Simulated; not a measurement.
Run this with the program's Python interface and show what comes out.

`ch4clnsi.xyz`
```text
8

C    -0.27680    1.38740   -0.05600
N    -0.05910    0.54200    0.82350
Si    0.30650   -1.04100    0.22300
Cl   -1.18690   -1.84740   -0.74570
H    -0.32130    1.25680   -1.17910
H    -0.58380    2.47030    0.25510
H     1.47210   -0.91680   -0.73850
H     0.74140   -1.90850    1.36200
```

`ch4clnsi_md.py`:
```python
'''Molecular dynamics of one CH4ClNSi molecule.'''

import dft as az
import numpy as np

ch4clnsi = az.Crystal.molecule_from_extxyz('ch4clnsi.xyz')

setup = (
    ch4clnsi.calculation()
    .basis(gaussian='6-31G*')
    .functional('hf')
    .md('nvt_nose_hoover', timestep=0.5, steps=30, temperature=200, initial_velocities='maxwell_boltzmann', seed=12, thermostat_time=20)
)
frames = []
setup.session().plan().execute(on_event=lambda e: frames.append(e['data']) if e['event'] == 'md_step' else None)
print('t (fs)   E_pot (eV)      E_kin (eV)   T (K)   d(0-1) (A)')
for f in frames[::1]:
    xyz = np.array(f['positions_ang'])
    print(f'{f["time_fs"]:6.2f} {f["lagrangian_ev"]:14.5f} {f["e_kin_ev"]:10.5f} {f["temperature_k"]:8.1f} {np.linalg.norm(xyz[0] - xyz[1]):9.4f}')
kept = np.array([f['conserved_ev'] for f in frames])
print(f'conserved energy moves by at most {1000 * np.ptp(kept):.3f} meV')
```

```console
$ python ch4clnsi_md.py
t (fs)   E_pot (eV)      E_kin (eV)   T (K)   d(0-1) (A)
  0.00   -22941.05164    0.15511    200.0    1.2392
  0.50   -22941.06025    0.16356    210.9    1.2371
  1.00   -22941.08835    0.19115    246.5    1.2357
  1.50   -22941.12830    0.23027    296.9    1.2351
  2.00   -22941.16836    0.26918    347.1    1.2352
  2.50   -22941.19499    0.29447    379.7    1.2360
  3.00   -22941.19694    0.29520    380.6    1.2374
  3.50   -22941.17060    0.26813    345.7    1.2391
  4.00   -22941.12408    0.22154    285.7    1.2411
  4.50   -22941.07610    0.17378    224.1    1.2430
  5.00   -22941.04744    0.14494    186.9    1.2449
  5.50   -22941.04948    0.14588    188.1    1.2464
  6.00   -22941.07841    0.17294    223.0    1.2477
  6.50   -22941.11947    0.21182    273.1    1.2486
  7.00   -22941.15631    0.24654    317.9    1.2492
  7.50   -22941.17815    0.26638    343.5    1.2496
  8.00   -22941.18185    0.26814    345.7    1.2498
  8.50   -22941.17071    0.25508    328.9    1.2499
  9.00   -22941.15188    0.23434    302.2    1.2500
  9.50   -22941.13386    0.21440    276.4    1.2502
 10.00   -22941.12442    0.20292    261.6    1.2504
 10.50   -22941.12886    0.20505    264.4    1.2508
 11.00   -22941.14894    0.22233    286.7    1.2512
 11.50   -22941.18226    0.25211    325.1    1.2518
 12.00   -22941.22230    0.28774    371.0    1.2525
 12.50   -22941.25970    0.31983    412.4    1.2533
 13.00   -22941.28479    0.33893    437.0    1.2540
 13.50   -22941.29147    0.33938    437.6    1.2547
 14.00   -22941.28102    0.32288    416.3    1.2551
 14.50   -22941.26309    0.29915    385.7    1.2552
 15.00   -22941.25168    0.28181    363.4    1.2549
conserved energy moves by at most 3.656 meV
```

Total energies depend on the basis set; only differences at equal settings carry meaning. The trajectory is only some femtoseconds long, so its temperature is not equilibrated; where the script doesn't relax first, it starts from a rough generated geometry. The temperature counts the internal degrees of freedom alone. Run time: 29 s on 1 thread of Intel(R) Xeon(R) 6975P-C (Granite Rapids) (shared host), peak memory 0.22 GiB.

(Lines on the test bed's own set-up are left out of the output.)
